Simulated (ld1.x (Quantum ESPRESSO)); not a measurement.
# A PAW potential for ytterbium, from input to tests, part 2 of 2

Aim: build the potential from the settings below, then test how well it stands in for the atom: other configurations, scattering, ghost states and the plane-wave cutoff that it needs.

ld1.x (Quantum ESPRESSO) 7.5; PBE, scalar-relativistic. Earlier steps stand in the parts before.

## 3. Transferability test

File Yb.test.in:

```
 &input
   title='Yb', zed=70., rel=1, dft='PBE', iswitch=2,
   config='[Xe] 4f14 5d0 6s0 6p0'
 /
 &test
   file_pseudo='Yb.UPF', nconf=8,
   configts(1)='4f14 5s2 5p6 5d0 6s0 6p0',
   configts(2)='4f14 5s2 5p6 5d0 6s2 6p0',
   configts(3)='4f14 5s2 5p6 5d0 6s1 6p0',
   configts(4)='4f13 5s2 5p6 5d0 6s0 6p0',
   configts(5)='4f14 5s2 5p6 5d1 6s1 6p0',
   configts(6)='4f14 5s2 5p6 5d0.5 6s1.5 6p0',
   configts(7)='4f14 5s2 5p6 5d0 6s1.5 6p0',
   configts(8)='4f13 5s2 5p6 5d1 6s1 6p0'
 /
```

Started as:

```sh
$ ld1.x < Yb.test.in > Yb.test.out
```

Yb.test.out, the pseudopotential blocks, each with the warnings that came before it:

```text
     ---------------------- Testing the pseudopotential ----------------------

     Yb
     scalar relativistic calculation

     atomic number is 70.00   valence charge is 24.00
     dft =SLA  PW   PBX  PBC   lsd =0 sic =0 latt =0  beta=0.20 tr2=1.0E-14
     mesh =1269 r(mesh) =  99.63413 xmin = -7.00 dx = 0.01250

     n l     nl             e AE (Ry)        e PS (Ry)    De AE-PS (Ry)
     4 3     4F   1(14.00)       -1.29606       -1.29608        0.00002
     1 0     5S   1( 2.00)       -5.12455       -5.12457        0.00001
     2 1     5P   1( 6.00)       -3.09810       -3.09812        0.00001
     3 2     5D   1( 0.00)       -0.98342       -0.98343        0.00001
     2 0     6S   1( 0.00)       -1.12126       -1.12128        0.00002
     3 1     6P   1( 0.00)       -0.76823       -0.76831        0.00008

     eps = 6.7E-15  iter =  9

     Etot =  -28118.238053 Ry,  -14059.119027 Ha, -382568.118113 eV
     Etotps = -1010.080150 Ry,    -505.040075 Ha,  -13742.840555 eV

     Ekin =     891.295699 Ry,     445.647850 Ha,   12126.695768 eV
     Encl =   -1771.398466 Ry,    -885.699233 Ha,  -24101.103926 eV
     Ehrt =     454.986454 Ry,     227.493227 Ha,    6190.406069 eV
     Ecxc =    -584.963838 Ry,    -292.481919 Ha,   -7958.838466 eV
     (Ecc =     -19.338096 Ry,      -9.669048 Ha,    -263.108201 eV)

     ---------------------- End of pseudopotential test ----------------------

     ---------------------- Testing the pseudopotential ----------------------

     Yb
     scalar relativistic calculation

     atomic number is 70.00   valence charge is 24.00
     dft =SLA  PW   PBX  PBC   lsd =0 sic =0 latt =0  beta=0.20 tr2=1.0E-14
     mesh =1269 r(mesh) =  99.63413 xmin = -7.00 dx = 0.01250

     n l     nl             e AE (Ry)        e PS (Ry)    De AE-PS (Ry)
     4 3     4F   1(14.00)       -0.22136       -0.22313        0.00176
     1 0     5S   1( 2.00)       -4.03678       -4.03632       -0.00045
     2 1     5P   1( 6.00)       -2.01541       -2.01490       -0.00052
     3 2     5D   1( 0.00)       -0.04894       -0.04902        0.00008
     2 0     6S   1( 2.00)       -0.28800       -0.28804        0.00004
     3 1     6P   1( 0.00)       -0.08127       -0.08154        0.00028

     eps = 4.8E-15  iter = 15

     Etot =  -28119.618122 Ry,  -14059.809061 Ha, -382586.894904 eV
     Etotps = -1011.460832 Ry,    -505.730416 Ha,  -13761.625691 eV
     dEtot_ae =      -1.380069 Ry
     dEtot_ps =      -1.380682 Ry,   Delta E=       0.000613 Ry

     Ekin =     892.226180 Ry,     446.113090 Ha,   12139.355607 eV
     Encl =   -1797.812377 Ry,    -898.906188 Ha,  -24460.483489 eV
     Ehrt =     479.671548 Ry,     239.835774 Ha,    6526.263886 eV
     Ecxc =    -585.546184 Ry,    -292.773092 Ha,   -7966.761695 eV
     (Ecc =     -19.338096 Ry,      -9.669048 Ha,    -263.108201 eV)

     ---------------------- End of pseudopotential test ----------------------

     ---------------------- Testing the pseudopotential ----------------------

     Yb
     scalar relativistic calculation

     atomic number is 70.00   valence charge is 24.00
     dft =SLA  PW   PBX  PBC   lsd =0 sic =0 latt =0  beta=0.20 tr2=1.0E-14
     mesh =1269 r(mesh) =  99.63413 xmin = -7.00 dx = 0.01250

     n l     nl             e AE (Ry)        e PS (Ry)    De AE-PS (Ry)
     4 3     4F   1(14.00)       -0.71593       -0.71766        0.00173
     1 0     5S   1( 2.00)       -4.53711       -4.53714        0.00002
     2 1     5P   1( 6.00)       -2.51482       -2.51470       -0.00012
     3 2     5D   1( 0.00)       -0.47471       -0.47466       -0.00004
     2 0     6S   1( 1.00)       -0.68165       -0.68163       -0.00002
     3 1     6P   1( 0.00)       -0.40642       -0.40653        0.00011

     eps = 7.7E-16  iter = 13

     Etot =  -28119.138079 Ry,  -14059.569039 Ha, -382580.363581 eV
     Etotps = -1010.980567 Ry,    -505.490283 Ha,  -13755.091348 eV
     dEtot_ae =      -0.900025 Ry
     dEtot_ps =      -0.900417 Ry,   Delta E=       0.000391 Ry

     Ekin =     891.863706 Ry,     445.931853 Ha,   12134.423897 eV
     Encl =   -1785.652917 Ry,    -892.826458 Ha,  -24295.045613 eV
     Ehrt =     468.067245 Ry,     234.033622 Ha,    6368.379294 eV
     Ecxc =    -585.258601 Ry,    -292.629301 Ha,   -7962.848926 eV
     (Ecc =     -19.338096 Ry,      -9.669048 Ha,    -263.108201 eV)

     ---------------------- End of pseudopotential test ----------------------

     BEWARE! Errors in PS-KS equations
     Warning: n=1, l=0 expected 0 nodes, found 1
     Warning: n=2, l=0 expected 1 nodes, found 3
     Warning: n=2, l=1 expected 0 nodes, found 1
     ---------------------- Testing the pseudopotential ----------------------

     Yb
     scalar relativistic calculation

     atomic number is 70.00   valence charge is 24.00
     dft =SLA  PW   PBX  PBC   lsd =0 sic =0 latt =0  beta=0.20 tr2=1.0E-14
     mesh =1269 r(mesh) =  99.63413 xmin = -7.00 dx = 0.01250

     n l     nl             e AE (Ry)        e PS (Ry)    De AE-PS (Ry)
     4 3     4F   1(13.00)       -2.64555       -0.55626       -2.08930  !
     1 0     5S   1( 2.00)       -6.30397       -3.30192       -3.00205  !
     2 1     5P   1( 6.00)       -4.19685       -3.03021       -1.16665  !
     3 2     5D   1( 0.00)       -1.84198       -1.84198        0.00000
     2 0     6S   1( 0.00)       -1.78208       -1.78208        0.00000
     3 1     6P   1( 0.00)       -1.32428       -1.32428        0.00000

     eps = 7.7E-17  iter = 21

     Etot =  -28116.284060 Ry,  -14058.142030 Ha, -382541.532677 eV
     Etotps =  -547.199696 Ry,    -273.599848 Ha,   -7445.031146 eV
     dEtot_ae =       1.953994 Ry
     dEtot_ps =     462.880454 Ry,   Delta E=    -460.926460 Ry

     Ekin =     -32.016414 Ry,     -16.008207 Ha,    -435.605509 eV
     Encl =       0.000000 Ry,       0.000000 Ha,       0.000000 eV
     Ehrt =       0.000000 Ry,       0.000000 Ha,       0.000000 eV
     Ecxc =    -515.183282 Ry,    -257.591641 Ha,   -7009.425637 eV
     (Ecc =     -19.338096 Ry,      -9.669048 Ha,    -263.108201 eV)

     ---------------------- End of pseudopotential test ----------------------

     ---------------------- Testing the pseudopotential ----------------------

     Yb
     scalar relativistic calculation

     atomic number is 70.00   valence charge is 24.00
     dft =SLA  PW   PBX  PBC   lsd =0 sic =0 latt =0  beta=0.20 tr2=1.0E-14
     mesh =1269 r(mesh) =  99.63413 xmin = -7.00 dx = 0.01250

     n l     nl             e AE (Ry)        e PS (Ry)    De AE-PS (Ry)
     4 3     4F   1(14.00)       -0.20551       -0.20982        0.00431
     1 0     5S   1( 2.00)       -4.01598       -4.01730        0.00132
     2 1     5P   1( 6.00)       -1.99837       -1.99932        0.00095
     3 2     5D   1( 1.00)       -0.05280       -0.05304        0.00024
     2 0     6S   1( 1.00)       -0.29286       -0.29269       -0.00017
     3 1     6P   1( 0.00)       -0.09301       -0.09332        0.00031

     eps = 3.1E-15  iter = 19

     Etot =  -28119.378628 Ry,  -14059.689314 Ha, -382583.636425 eV
     Etotps = -1011.221376 Ry,    -505.610688 Ha,  -13758.367723 eV
     dEtot_ae =      -1.140575 Ry
     dEtot_ps =      -1.141226 Ry,   Delta E=       0.000651 Ry

     Ekin =     891.500758 Ry,     445.750379 Ha,   12129.485735 eV
     Encl =   -1797.154355 Ry,    -898.577177 Ha,  -24451.530643 eV
     Ehrt =     479.995824 Ry,     239.997912 Ha,    6530.675883 eV
     Ecxc =    -585.563604 Ry,    -292.781802 Ha,   -7966.998698 eV
     (Ecc =     -19.338096 Ry,      -9.669048 Ha,    -263.108201 eV)

     ---------------------- End of pseudopotential test ----------------------

     ---------------------- Testing the pseudopotential ----------------------

     Yb
     scalar relativistic calculation

     atomic number is 70.00   valence charge is 24.00
     dft =SLA  PW   PBX  PBC   lsd =0 sic =0 latt =0  beta=0.20 tr2=1.0E-14
     mesh =1269 r(mesh) =  99.63413 xmin = -7.00 dx = 0.01250

     n l     nl             e AE (Ry)        e PS (Ry)    De AE-PS (Ry)
     4 3     4F   1(14.00)       -0.21011       -0.21332        0.00321
     1 0     5S   1( 2.00)       -4.02288       -4.02349        0.00061
     2 1     5P   1( 6.00)       -2.00351       -2.00390        0.00040
     3 2     5D   1( 0.50)       -0.04912       -0.04937        0.00025
     2 0     6S   1( 1.50)       -0.28889       -0.28888       -0.00001
     3 1     6P   1( 0.00)       -0.08650       -0.08683        0.00034

     eps = 9.4E-15  iter = 15

     Etot =  -28119.498494 Ry,  -14059.749247 Ha, -382585.267282 eV
     Etotps = -1011.341170 Ry,    -505.670585 Ha,  -13759.997603 eV
     dEtot_ae =      -1.260441 Ry
     dEtot_ps =      -1.261020 Ry,   Delta E=       0.000579 Ry

     Ekin =     891.852169 Ry,     445.926085 Ha,   12134.266926 eV
     Encl =   -1797.544377 Ry,    -898.772189 Ha,  -24456.837174 eV
     Ehrt =     479.907474 Ry,     239.953737 Ha,    6529.473819 eV
     Ecxc =    -585.556436 Ry,    -292.778218 Ha,   -7966.901174 eV
     (Ecc =     -19.338096 Ry,      -9.669048 Ha,    -263.108201 eV)

     ---------------------- End of pseudopotential test ----------------------

     ---------------------- Testing the pseudopotential ----------------------

     Yb
     scalar relativistic calculation

     atomic number is 70.00   valence charge is 24.00
     dft =SLA  PW   PBX  PBC   lsd =0 sic =0 latt =0  beta=0.20 tr2=1.0E-14
     mesh =1269 r(mesh) =  99.63413 xmin = -7.00 dx = 0.01250

     n l     nl             e AE (Ry)        e PS (Ry)    De AE-PS (Ry)
     4 3     4F   1(14.00)       -0.45670       -0.45853        0.00184
     1 0     5S   1( 2.00)       -4.27474       -4.27451       -0.00023
     2 1     5P   1( 6.00)       -2.25320       -2.25285       -0.00035
     3 2     5D   1( 0.00)       -0.24924       -0.24922       -0.00002
     2 0     6S   1( 1.50)       -0.47802       -0.47800       -0.00001
     3 1     6P   1( 0.00)       -0.23627       -0.23647        0.00020

     eps = 9.7E-16  iter = 14

     Etot =  -28119.427341 Ry,  -14059.713670 Ha, -382584.299194 eV
     Etotps = -1011.269948 Ry,    -505.634974 Ha,  -13759.028580 eV
     dEtot_ae =      -1.189287 Ry
     dEtot_ps =      -1.189798 Ry,   Delta E=       0.000510 Ry

     Ekin =     892.075140 Ry,     446.037570 Ha,   12137.300591 eV
     Encl =   -1792.033255 Ry,    -896.016628 Ha,  -24381.854539 eV
     Ehrt =     474.093575 Ry,     237.046787 Ha,    6450.371687 eV
     Ecxc =    -585.405407 Ry,    -292.702703 Ha,   -7964.846320 eV
     (Ecc =     -19.338096 Ry,      -9.669048 Ha,    -263.108201 eV)

     ---------------------- End of pseudopotential test ----------------------
```

2 tests gave no usable energy difference (4f13 5s2 5p6 5d0 6s0 6p0; 4f13 5s2 5p6 5d1 6s1 6p0); the test run stopped with "negative rho".

The tests as a table, with energies relative to 4f14 5s2 5p6 5d0 6s0 6p0. The frozen-core shift comes from a second all-electron run, not shown, with the core orbitals held at their reference shape; it is that run's ΔE less the relaxed one.

```tsv
valence configuration	charge	ΔE all-electron (eV)	error AE − PS (meV)	frozen-core shift (meV)
4f14 5s2 5p6 5d0 6s2 6p0	0	-18.777	+8.3	-9.3
4f14 5s2 5p6 5d0 6s1 6p0	+1	-12.245	+5.3	-5.8
4f14 5s2 5p6 5d1 6s1 6p0	0	-15.518	+8.9	n/a
4f14 5s2 5p6 5d0.5 6s1.5 6p0	0	-17.149	+7.9	n/a
4f14 5s2 5p6 5d0 6s1.5 6p0	+0.5	-16.181	+6.9	n/a
```

## 4. Scattering by logarithmic derivatives

Taken from the files of the generation run. The phase is arctan(r·u′/u) with u = r·R, unwrapped, with energies in Ry. A pole is an energy at which the radial function vanishes at the test radius. The pseudo phase is shifted by a multiple of π to meet the all-electron one at the reference energy. Levels narrower than the energy grid can be missing from the poles. Left out: p, where the overlap operator is not positive , so their phases aren't trusted. The last column is the largest difference on the grid between −1 and +1 Ry.

```tsv
channel	radius (bohr)	reference (Ry)	poles AE	poles PS	window around the reference with phases within 0.05 rad (Ry)	largest difference near zero (rad)
s	3.18	-1.12	-5.11, 0.37	-5.11, 0.37	the whole range	0.000
d	3.18	-0.98	-0.54, 3.73	-0.54, 3.73	below 0.9	0.040
f	3.18	-1.30	-1.28, 2.01	-1.28, 2.01	the whole range	0.001
```

Phases (rad) along the scan:

| E (Ry) | d AE | d PS | s AE | s PS |
| --- | --- | --- | --- | --- |
| -7.00 | 1.443 | 1.443 | 1.434 | 1.434 |
| -6.48 | 1.437 | 1.437 | 1.427 | 1.427 |
| -5.96 | 1.430 | 1.430 | 1.417 | 1.417 |
| -5.44 | 1.422 | 1.422 | 1.401 | 1.401 |
| -4.92 | 1.412 | 1.412 | -1.730 | -1.730 |
| -4.40 | 1.400 | 1.400 | -1.755 | -1.755 |
| -3.88 | 1.385 | 1.385 | -1.778 | -1.778 |
| -3.36 | 1.365 | 1.364 | -1.808 | -1.808 |
| -2.84 | 1.335 | 1.335 | -1.854 | -1.854 |
| -2.32 | 1.287 | 1.286 | -1.938 | -1.938 |
| -1.80 | 1.182 | 1.179 | -2.143 | -2.143 |
| -1.28 | 0.648 | 0.644 | -3.041 | -3.041 |
| -0.76 | -1.408 | -1.409 | -4.299 | -4.299 |
| -0.24 | -1.686 | -1.691 | -4.586 | -4.586 |
| 0.28 | -1.847 | -1.858 | -4.698 | -4.698 |
| 0.80 | -2.150 | -2.190 | -4.769 | -4.768 |
| 1.32 | -3.386 | -3.503 | -4.832 | -4.831 |
| 1.84 | -4.315 | -4.335 | -4.909 | -4.908 |
| 2.36 | -4.534 | -4.539 | -5.045 | -5.043 |
| 2.88 | -4.628 | -4.629 | -5.452 | -5.438 |
| 3.40 | -4.685 | -4.685 | -6.887 | -6.861 |
| 3.92 | -4.728 | -4.728 | -7.499 | -7.494 |
| 4.44 | -4.767 | -4.768 | -7.665 | -7.663 |
| 4.96 | -4.810 | -4.815 | -7.741 | -7.741 |

## 5. Plane-wave convergence, by spherical Bessel functions

A separate test, outside the generator: the pseudo-atom's Hamiltonian at the reference potential is diagonalised in spherical Bessel functions j_l(qr) that vanish at 20 bohr, with q² up to the cutoff.

No cutoffs are read. The overlap operator is not positive in p (lowest eigenvalue -0.320), so the test is not defined there. The ghost test is not conclusive.

## 6. Results

The summary covers parts 1 to 2.

| quantity | value |
| --- | --- |
| cutoffs | not determined |
| bound ghosts | not determined |
| largest test error (AE − PS) | +8.9 meV, for 4f14 5s2 5p6 5d1 6s1 6p0 (2 tests unsolved) |
| largest phase difference near zero energy, channels read | 0.040 rad |
| lowest eigenvalue of the overlap (Bessel basis) | -0.320 (p) |
| density cutoff estimated by the generator | 2336 Ry |

In words: The overlap operator is not positive definite in p, so a plane-wave run would break down once the basis is large enough. By total energies transferability is good where solved: the largest error is 8.9 meV on 15.5 eV, for 4f14 5s2 5p6 5d1 6s1 6p0. No cutoffs are read. Ghosts could not be judged. Near zero energy the largest phase difference among the channels read is 0.04 rad, in the d channel. These are tests on the free atom; a crystal test is still owed.

Run time: the run behind this took 4 s of wall time on one thread of Arm Neoverse V2. The machine was shared with other jobs.
